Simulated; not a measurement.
# Cu4W: a closer look at a trial structure

This session takes a relaxed cell of Cu4W and sets out to see whether it has a gap, which orbitals make up the states near it and how charge is shared.

Computed with an electronic-structure code (DFT PBE, scalar-relativistic, plane waves, PAW, unless a step's input says otherwise).

1 further run of the same task is left out (it didn't finish).

## 1. The structure to begin with

The structure is cubic, space group P-43m (No. 215). Conventional cell: a = 4.390 Å, b = 4.390 Å, c = 4.390 Å, α = 90.00°, β = 90.00°, γ = 90.00°. Cu (site symmetry 3m) is surrounded by 1 W at 2.34 Å and 3 Cu at 2.38 Å. Around W (site symmetry -43m) lie 4 Cu at 2.34 Å.

Coordinates:

```xyz
5
Lattice="4.3899 0.0000 0.0000 0.0000 4.3899 0.0000 0.0000 0.0000 4.3899" Properties=species:S:1:pos:R:3 pbc="T T T"
Cu    1.3521    1.3521    1.3521
Cu    3.0377    3.0377    1.3521
Cu    1.3521    3.0377    3.0377
Cu    3.0377    1.3521    3.0377
W     0.0000    0.0000    0.0000
```

It is the end of an earlier relaxation with the same method, from a database cell with other species swapped in; it needn't be the stable form of this composition. At a tolerance of 0.05 Å it has space group P-43m (No. 215); it has 16.92 Å³/atom, an uncorrected energy of +1.43 eV/atom over the elements.

## 2. Static run: bands, density of states and charges

Contents of input.yaml:

```yaml
crystal:
  lattice:
    - [4.3898622154, 0.0, 0.0]
    - [0.0, 4.3898622154, 0.0]
    - [0.0, 0.0, 4.3898622154]
  atoms:
    - { symbol: Cu, position: [0.3080150494, 0.3080150494, 0.3080150494] }
    - { symbol: Cu, position: [0.6919849506, 0.6919849506, 0.3080150494] }
    - { symbol: Cu, position: [0.3080150494, 0.6919849506, 0.6919849506] }
    - { symbol: Cu, position: [0.6919849506, 0.3080150494, 0.6919849506] }
    - { symbol: W, position: [0.0, 0.0, 0.0] }
basis:
  ecutwfc: 420
kpoints:
  mp_grid: { grid: [8, 8, 8] }
  band_path:
    path:
      - [[0.0, 0.0, 0.0], [0.0, 0.5, 0.0], [0.5, 0.5, 0.0], [0.0, 0.0, 0.0], [0.5, 0.5, 0.5], [0.0, 0.5, 0.0]]
      - [[0.5, 0.5, 0.5], [0.5, 0.5, 0.0]]
    npoints: 14
hamiltonian:
  xc: pbe
scf:
  occupations: { method: gaussian, width: 0.1 }
  n_extra_bands: 12
output:
  forces: true
  stress: true
  eigenvalues: true
  populations: true
  dos: { projected: true, de: 0.02, nscf_kmesh: { grid: [10, 10, 10] } }
  bader: true
  write_density: true
  write_potential: true
  elf: true
  volumetric_format: npy
```

Started as:

```sh
dft run input.yaml --threads 1 --pin off --max-ram 2560MiB --backend cpu --events-out ev --progress --plain --runs-dir out
```

The log of the run, cut to the lines that bear on the results:

```text
Warning: RAYON_NUM_THREADS=1 ignored (pool sized by the plan → 1); use --threads N
scf.n_extra_bands = 12 over 45 filled bands (N_el = 90.0): the run solves 57 bands
[...]
Pseudopotentials: kind: paw
Pseudopotential: Cu, paw, valence charge 19, recommended cutoff 420 eV (normal), Cu.paw
Pseudopotential: W, paw, valence charge 14, recommended cutoff 420 eV (normal), W.paw
Functional definition: PBE
[...]
Crystal: 5 atoms, lattice volume = 84.597 Å³
Basis set: ecut = 420 eV, 1647 PW (Γ), exchange–correlation on 60×60×60 points (8 copies of the dense FFT grid, shifted against one another)
Bands: 57, of which v1, the nominal top of the filled ones, is band 45 counted from 1 (44 counted from 0)
Symmetry: 24 space group operations
Space group: P-43m (ITA 215), of the structure as read, at distance tolerance 4.4e-5 Å
k-points: 35 of 512 (time reversal used)
[...]
SCF iter   1: F=—  HF=-36878.402136 eV  |F-HF|=—  |Δ(HF+E_count)|=         —  Δρ=9.32e-3  dr2=8.81e-2  ethr=1.77e-3  ⟨swp⟩=5.8  Hψ=7092  notcnv=0  defer=41
[...]
SCF iter   8: F=-36878.379654 eV  HF=-36878.379654 eV  |F-HF|=6.23e-9  |Δ(HF+E_count)|=   3.43e-8  Δρ=3.33e-6  dr2=8.08e-9  ethr=1.11e-10  ⟨swp⟩=12.9  Hψ=14230  notcnv=0
[...]
NSCF: frozen V_eff on 86 k-points
NSCF: frozen V_eff on 56 k-points
SCF converged after 8 iterations
Free energy (F): -36878.379654 eV
[...]
E sigma→0 (E₀):  -36878.358544 eV
Entropy (-TS):   -0.042220 eV (-8.444 meV/atom)
Fermi energy:    12.568213 eV
[...]
--- Forces (eV/Å), atoms counted from 1 ---
  atom   1  Cu     0.00260631     0.00260631     0.00260631
  atom   2  Cu    -0.00260631    -0.00260631     0.00260631
  atom   3  Cu     0.00260631    -0.00260631    -0.00260631
  atom   4  Cu    -0.00260631     0.00260631    -0.00260631
  atom   5  W     -0.00000000    -0.00000000     0.00000000
[...]
--- Stress (GPa, compression-positive) ---
       -0.009543      -0.000000       0.000000
       -0.000000      -0.009543      -0.000000
        0.000000      -0.000000      -0.009543
  P = ⅓ Tr σ = -0.0095 GPa (-0.095 kbar)
--- Band table (eV; the first three rows and the last of 35) ---
[...]
--- Löwdin populations: 5 sites ---
  site symbol       q [e]
     0     Cu     18.7745
     1     Cu     18.7745
     2     Cu     18.7745
     3     Cu     18.7745
     4      W     14.2041
  spilling = 0.007753 (of n_electrons = 90.000000)
--- Bader charges: 5 sites ---
  site symbol  charge [e]  shift [e]
     0     Cu     -0.1448     0.0001
     1     Cu     -0.1448     0.0001
     2     Cu     -0.1448     0.0001
     3     Cu     -0.1448     0.0001
     4      W      0.5792     0.0005
  estimated error of the sums over rays = 2.7e-4 e
```

Run time: 72 s. Hardware: 1 thread of Intel Xeon 6975P-C (Granite Rapids), shared host; peak memory 0.54 GiB.

Per atom:

```csv
atom,Löwdin electrons,Bader charge (e),Bader volume (Å³)
Cu1,18.77,-0.14,15.9
Cu2,18.77,-0.14,15.9
Cu3,18.77,-0.14,15.9
Cu4,18.77,-0.14,15.9
W5,14.20,+0.58,20.8
```

The Löwdin counts miss 0.70 of the 90 electrons, which the atomic orbitals do not span, so they are no charges.

bands.tsv at the labelled points (eV, zero at the Fermi level; the bands nearest the Fermi level):

| point | band 42 | band 43 | band 44 | band 45 | band 46 | band 47 | band 48 | band 49 |
| --- | --- | --- | --- | --- | --- | --- | --- | --- |
| Γ | -0.99 | -0.99 | -0.36 | 0.20 | 0.20 | 0.20 | 2.90 | 2.90 |
| X | -2.11 | -0.16 | -0.16 | -0.14 | 0.24 | 0.65 | 2.79 | 3.26 |
| M | -1.80 | -1.80 | -1.52 | -0.06 | 0.10 | 0.10 | 0.57 | 1.02 |
| Γ | -0.99 | -0.99 | -0.36 | 0.20 | 0.20 | 0.20 | 2.90 | 2.90 |
| R | -2.16 | -2.16 | -2.16 | 0.07 | 0.20 | 0.20 | 0.20 | 0.85 |
| X | -2.11 | -0.16 | -0.16 | -0.14 | 0.24 | 0.65 | 2.79 | 3.26 |
| R | -2.16 | -2.16 | -2.16 | 0.07 | 0.20 | 0.20 | 0.20 | 0.85 |
| M | -1.80 | -1.80 | -1.52 | -0.06 | 0.10 | 0.10 | 0.57 | 1.02 |

Counts of states by energy window (eV from the Fermi level), total and by projection:

```
from  to  total  Cu 4s  Cu 3d  W 5d
  -7  -6   0.96   0.66   0.15  0.03
  -6  -5   1.08   0.50   0.40  0.08
  -5  -4   6.71   0.83   5.02  0.50
  -4  -3  15.64   0.50  13.55  1.34
  -3  -2  17.95   0.43  16.92  0.41
  -2  -1   3.04   0.64   1.68  0.43
  -1   0   4.34   0.62   0.90  2.22
   0   1   4.59   0.27   0.85  2.87
   1   2   1.99   0.37   0.18  0.96
   2   3   1.54   0.43   0.08  0.34
   3   4   1.91   0.55   0.06  0.26
   4   5   2.20   0.55   0.05  0.24
   5   6   1.88   0.34   0.03  0.09
```

A further 40 or so states lie below the table's range.

Density in a lattice plane of the grid's cell (edges 4.39 and 4.39 Å, at 0.308 of the third edge), which holds Cu.

Ten even steps from ' ' (0.09 e/Å³) to '@' (51.65 e/Å³):
```
                                                
                                                
                                                
                              ........          
                            ..--++**--..        
                            ..++@@@@**::        
                            ..==####==::        
                              ..::::..          
                                                
                                                
                                                
            ..::::..                            
          ::==####==..                          
          ::**@@@@++..                          
          ..--**++--..                          
            ........                            
                                                
                                                
                                                
                                                
```
Columns run along the first of these edges and rows up along the second, over one cell in 24 and 20 even steps from the bottom left corner. Atoms in the plane (fractional): Cu at (0.31, 0.31), Cu at (0.69, 0.69).

ELF in the same plane.

Ten even steps from ' ' (0.13) to '@' (0.87):
```
        ............              ....::--::::..
..          ..                        ..::----::
::..                            ..........::::--
::....                      ..::----::........::
::....          ......    ..::++####++--..  ....
......        ........    ..--##@@@@##==..    ..
....        ......::..    ..::**%%%%**--..      
          ........::::..    ..--====--::..      
                  ........    ........          
                      ......                    
            ........    ........                
        ..::--====--..    ..::::........        
..      ..--**%%%%**::..    ..::......        ..
....    ..==##@@@@##--..    ........        ....
::....  ..--++####++::..    ......          ....
::::........::----::..                      ....
::--::::..........                            ..
..::----::..                                    
  ..::::--::....              ............      
      ..::::::......          ......::::::..    
```
Columns run along the first of these edges and rows up along the second, over one cell in 24 and 20 even steps from the bottom left corner. Atoms in the plane (fractional): Cu at (0.31, 0.31), Cu at (0.69, 0.69).

Both are smooth fields of the valence electrons: close to the nuclei they are not physical.

The highest ELF values outside the cores: 0.50 between the atoms, 1.5 Å from Cu.

## 3. Changed: xc_grid 2, mixing.algorithm broyden, mixing.beta 0.9

Contents of input.yaml:

```yaml
crystal:
  lattice:
    - [4.3898622154, 0.0, 0.0]
    - [0.0, 4.3898622154, 0.0]
    - [0.0, 0.0, 4.3898622154]
  atoms:
    - { symbol: Cu, position: [0.3080150494, 0.3080150494, 0.3080150494] }
    - { symbol: Cu, position: [0.6919849506, 0.6919849506, 0.3080150494] }
    - { symbol: Cu, position: [0.3080150494, 0.6919849506, 0.6919849506] }
    - { symbol: Cu, position: [0.6919849506, 0.3080150494, 0.6919849506] }
    - { symbol: W, position: [0.0, 0.0, 0.0] }
basis:
  ecutwfc: 420
  xc_grid: 2
kpoints:
  mp_grid: { grid: [8, 8, 8] }
hamiltonian:
  xc: pbe
scf:
  occupations: { method: gaussian, width: 0.1 }
  mixing: { algorithm: broyden, beta: 0.9 }
output:
  forces: true
  eigenvalues: true
  stress: true
```

Started as:

```sh
dft run input.yaml --threads 1 --pin off --max-ram 2560MiB --backend cpu --events-out ev --progress --plain --runs-dir out
```

The log of the run, cut to the lines that bear on the results:

```text
Warning: RAYON_NUM_THREADS=1 ignored (pool sized by the plan → 1); use --threads N
[...]
[... 4 set-up lines as earlier in the session ...]
[...]
Crystal: 5 atoms, lattice volume = 84.597 Å³
Basis set: ecut = 420 eV, 1647 PW (Γ), exchange–correlation on 60×60×60 points (8 copies of the dense FFT grid, shifted against one another)
Bands: 54, of which v1, the nominal top of the filled ones, is band 45 counted from 1 (44 counted from 0)
[... 2 set-up lines as earlier in the session ...]
k-points: 35 of 512 (time reversal used)
[...]
SCF converged after 12 iterations
Stability not checked: this state was not tested for a lower state beside it, because the mixer in use, unlike msr1, does not test its closes by its own steps (another_mixer; see scf.mixing.algorithm and scf.lower_state_search)
Free energy (F): -36878.379654 eV
[...]
E sigma→0 (E₀):  -36878.358544 eV
Entropy (-TS):   -0.042220 eV (-8.444 meV/atom)
Fermi energy:    12.568217 eV
[...]
--- Forces (eV/Å), atoms counted from 1 ---
  atom   1  Cu     0.00260318     0.00260318     0.00260318
  atom   2  Cu    -0.00260318    -0.00260318     0.00260318
  atom   3  Cu     0.00260318    -0.00260318    -0.00260318
  atom   4  Cu    -0.00260318     0.00260318    -0.00260318
  atom   5  W     -0.00000000     0.00000000     0.00000000
[...]
--- Stress (GPa, compression-positive) ---
       -0.009556       0.000000       0.000000
        0.000000      -0.009556      -0.000000
       -0.000000      -0.000000      -0.009556
  P = ⅓ Tr σ = -0.0096 GPa (-0.096 kbar)
--- Band table (eV; the first three rows and the last of 35) ---
[...]
```

Run time: 9 s. Hardware: 1 thread of Intel Xeon 6975P-C (Granite Rapids), shared host; peak memory 0.4 GiB.

```csv
run,ending,energy change,pressure (GPa),gap (eV),force (eV/Å),cycles,time
step 2,converged,0,0.0,0.00,0.00,8,72 s
variant,converged,0.0 meV/atom,0.0,0.00,0.00,12,9 s
```

With the changed mixing the energy agrees within 0.5 meV/atom.

## 4. Outcome

```
                 quantity                 value
                      gap          none (metal)
states at the Fermi level  7.60 per eV per cell
            Bader charges   Cu -0.14, W +0.58 e
```

**Reading.** It comes out metallic. Of the projected weight within 0.25 eV of the Fermi level, the largest part is W 5d (70 %) and Cu 3d (22 %). The projections leave out shells that the potentials don't hold, such as empty d states. Charge transfer between the atoms is moderate (Bader charges up to 0.6 e). These runs have no spin-orbit coupling; with W it would split and shift bands.
